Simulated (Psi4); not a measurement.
# CH5In (InH2Me) at HF/STO-3G

What is the vertical ionisation energy of CH5In (InH2Me) at HF/STO-3G? 

Program for the calculation: Psi4 1.11.

3 further runs of the same task are left out: 3 set aside as unsound or not needed.

## 1. The system as given

The species is CH5In (7 atoms), meant as a singlet with charge 0. As SMILES, `[H][In]([H])[CH3]`. Geometry: a GFN2-xTB relaxation, a rough one for these elements and not checked as a minimum.

Bond lengths: In1–C4 2.214 Å, In1–H2 1.738 Å, In1–H3 1.738 Å, C4–H5 1.090 Å, C4–H6 1.090 Å, C4–H7 1.090 Å. Angles: In1–C4–H5 109.8°, In1–C4–H6 109.7°, In1–C4–H7 109.6°, H2–In1–C4 124.3°, H3–In1–C4 124.4°, H5–C4–H6 109.0°, H5–C4–H7 108.9°, H6–C4–H7 109.8°, H2–In1–H3 111.3°.

## 2. Energy and gradient at HF/STO-3G

input.dat reads:

```
memory 1600 mb

molecule molecule1 {
  0 1
  In     0.568590     0.991370    -0.000130
  H      2.300860     1.125080     0.031680
  H     -0.185750     2.556250    -0.041890
  C     -0.534230    -0.928610     0.003940
  H     -0.624570    -1.305480    -1.014910
  H     -1.532210    -0.778420     0.416970
  H      0.007300    -1.660190     0.604340
  symmetry c1
}

set {
  basis         STO-3G
  puream        true
  e_convergence 1e-09
  d_convergence 1e-08
  scf_type      pk
}

E = gradient('hf')
```

On the command line:

```bash
$ psi4 -n 1 input.dat output.dat
```

output.dat:

```text
[...]
  Running in c1 symmetry.
[...]
  Nuclear repulsion =  140.536543543698770
[...]
  Multiplicity = 1
[...]
  Nalpha       = 30
  Nbeta        = 30
[...]
    Number of basis functions: 37
[...]
   @RHF iter   1: -5722.91444952534039   -4.00986e+00   1.39691e-02 ADIIS/DIIS
[...]
   @RHF iter   9: -5723.16828117850855    8.18545e-12   9.65064e-09 DIIS
[...]
    Orbital Energies [Eh]
    ---------------------
    Doubly Occupied:
       1A   -986.849832     2A   -145.986455     3A   -137.998449
       4A   -137.996802     5A   -137.996681     6A    -27.674378
       7A    -24.694500     8A    -24.689139     9A    -24.688858
      10A    -16.560073    11A    -16.559584    12A    -16.559338
      13A    -16.553928    14A    -16.553510    15A    -10.955446
      16A     -4.215987    17A     -3.039802    18A     -3.024690
      19A     -3.023315    20A     -0.850899    21A     -0.539335
      22A     -0.536815    23A     -0.533823    24A     -0.529475
      25A     -0.521483    26A     -0.484610    27A     -0.482492
      28A     -0.424753    29A     -0.301154    30A     -0.297158
[...]
  @RHF Final Energy: -5723.16828117850855
   => Energetics <=
    Nuclear Repulsion Energy =            140.5365435436987696
    One-Electron Energy =               -8205.1641209617009736
    Two-Electron Energy =                2341.4592962394940514
    Total Energy =                      -5723.1682811785085505
[...]
 Multipole Moments:
 ------------------------------------------------------------------------------------
     Multipole            Electronic (a.u.)      Nuclear  (a.u.)        Total (a.u.)
 ------------------------------------------------------------------------------------
 L = 1.  Multiply by 2.5417464519 to convert [e a0] to [Debye]
 Dipole X            :          4.0498288           -4.0772418           -0.0274130
 Dipole Y            :          7.0624116           -7.1088847           -0.0464731
 Dipole Z            :          0.0029808            0.0009423            0.0039231
 Magnitude           :                                                    0.0540982
[...]
  -Total Gradient:
     Atom            X                  Y                   Z
    ------   -----------------  -----------------  -----------------
       1       -0.009384464864    -0.015946549282     0.001182699653
       2        0.034722752210     0.008932018722     0.000458266908
       3       -0.009715463574     0.034543635570    -0.000859653288
       4       -0.019377250365    -0.034595140668    -0.001474529137
       5        0.001577305930     0.001008595513    -0.007818347964
       6       -0.006257859040     0.007297292786     0.003442813247
       7        0.008434979669    -0.001239852924     0.005068750581
[...]
```

It took 1.7 s on 1 thread of Intel Xeon 6975P-C (Granite Rapids), shared host; peak memory 0.2 GiB.

## 3. The doublet cation: a single-point energy at UHF/STO-3G

run.py reads:

```python
import psi4

psi4.set_memory(1600000000)
psi4.set_num_threads(1)
psi4.set_output_file('output.dat', False)

geom = psi4.geometry("""
1 2
In
H 1 1.737714
H 1 1.737706 2 111.33916
C 1 2.214171 3 124.3829 2 -179.77346
H 4 1.090068 1 109.83756 3 94.52655
H 4 1.090465 5 109.01343 1 120.22235
H 4 1.090387 5 108.89602 6 119.75105
symmetry c1
no_reorient
no_com
""")

psi4.set_options({
    'basis': 'STO-3G',
    'reference': 'uhf',
    'puream': True,
    'e_convergence': 1e-09,
    'd_convergence': 1e-08,
    'scf_type': 'pk',
    'maxiter': 200,
})

E, wfn = psi4.energy('hf', molecule=geom, return_wfn=True)
psi4.oeprop(wfn, 'QUADRUPOLE', 'MAYER_INDICES', 'DIPOLE', title='HF')
print(f'hf energy: {E:.10f} Eh')
```

On the command line:

```bash
$ python run.py
```

output.dat:

```text
[...]
  Running in c1 symmetry.
[...]
  Nuclear repulsion =  140.536530423214799
[...]
  Multiplicity = 2
[...]
  Nalpha       = 30
  Nbeta        = 29
[...]
    Number of basis functions: 37
[...]
   @UHF iter   1: -5722.62718690792553   -3.72260e+00   1.52980e-02 ADIIS/DIIS
[...]
   @UHF iter  17: -5722.91069608860653   -2.72848e-12   6.45692e-09 DIIS
[...]
   @S^2 Observed:                7.647573688E-01
[...]
    Orbital Energies [Eh]
    ---------------------
    Alpha Occupied:
       1A   -987.163134     2A   -146.298648     3A   -138.310323
       4A   -138.309792     5A   -138.308979     6A    -27.984604
       7A    -25.002973     8A    -25.001955     9A    -24.998149
      10A    -16.870660    11A    -16.869944    12A    -16.867816
      13A    -16.865317    14A    -16.865119    15A    -11.332542
      16A     -4.521572    17A     -3.338284    18A     -3.337549
      19A     -3.325407    20A     -1.212046    21A     -0.847455
      22A     -0.845454    23A     -0.844539    24A     -0.830705
      25A     -0.826335    26A     -0.805792    27A     -0.804939
      28A     -0.737262    29A     -0.624920    30A     -0.546749
    Alpha Virtual:
[...]
  @UHF Final Energy: -5722.91069608860653
   => Energetics <=
    Nuclear Repulsion Energy =            140.5365304232147992
    One-Electron Energy =               -8186.8619356956551201
    Two-Electron Energy =                2323.4147091838340202
    Total Energy =                      -5722.9106960886065281
  UHF NO Occupations:
  HONO-2 :   28  A 1.9990885
  HONO-1 :   29  A 1.9953202
[...]
 Multipole Moments:
 ------------------------------------------------------------------------------------
     Multipole            Electronic (a.u.)      Nuclear  (a.u.)        Total (a.u.)
 ------------------------------------------------------------------------------------
 L = 1.  Multiply by 2.5417464519 to convert [e a0] to [Debye]
 Dipole X            :         -0.0376692            0.0409928            0.0033235
 Dipole Y            :          5.3678302           -6.7744372           -1.4066069
 Dipole Z            :          3.6530011           -4.6114515           -0.9584503
 Magnitude           :                                                    1.7021108
 L = 2.  Multiply by 1.3450342976 to convert [e a0^2] to [Debye ang]
 Quadrupole XX       :        -23.5532242            5.6054721          -17.9477521
 Quadrupole XY       :          0.4349173           -0.4606454           -0.0257281
[...]
```

The script printed:

```text
hf energy: -5722.9106960886 Eh
```

It took 1.4 s on 1 thread of Intel Xeon 6975P-C (Granite Rapids), shared host; peak memory 0.18 GiB.

## 4. What came out

Level: HF/STO-3G.

| quantity | value |
| --- | --- |
| singlet CH5In: total energy | -5723.16828 Eh |
| singlet CH5In: dipole moment | 0.14 D |
| singlet CH5In: HOMO energy | -8.09 eV |
| singlet CH5In: LUMO energy | 5.93 eV |
| singlet CH5In: HOMO–LUMO gap | 14.02 eV |
| singlet CH5In: largest force on an atom | 2.040 eV/Å |
| doublet cation: total energy | -5722.91070 Eh |
| doublet cation: HOMO energy (highest over α and β) | -14.19 eV |
| doublet cation: LUMO energy (lowest over α and β) | -6.09 eV |
| doublet cation: ⟨S²⟩ | 0.765 |
| vertical ionisation energy (to the doublet cation) | 7.009 eV |

**Reading.** The vertical ionisation energy comes to 7.01 eV (676 kJ/mol). The largest force (singlet CH5In) is 2.04 eV/Å: the shape isn't a stationary point for this species at this level. The negative HOMO energy of the first species, 8.09 eV, lies 1.08 eV above that difference. In a minimal basis such a difference can be off by several eV, whatever the method. Relativity is left out (singlet CH5In) although the molecule holds a heavy atom. Relativity is left out (doublet cation) although the molecule holds a heavy atom.
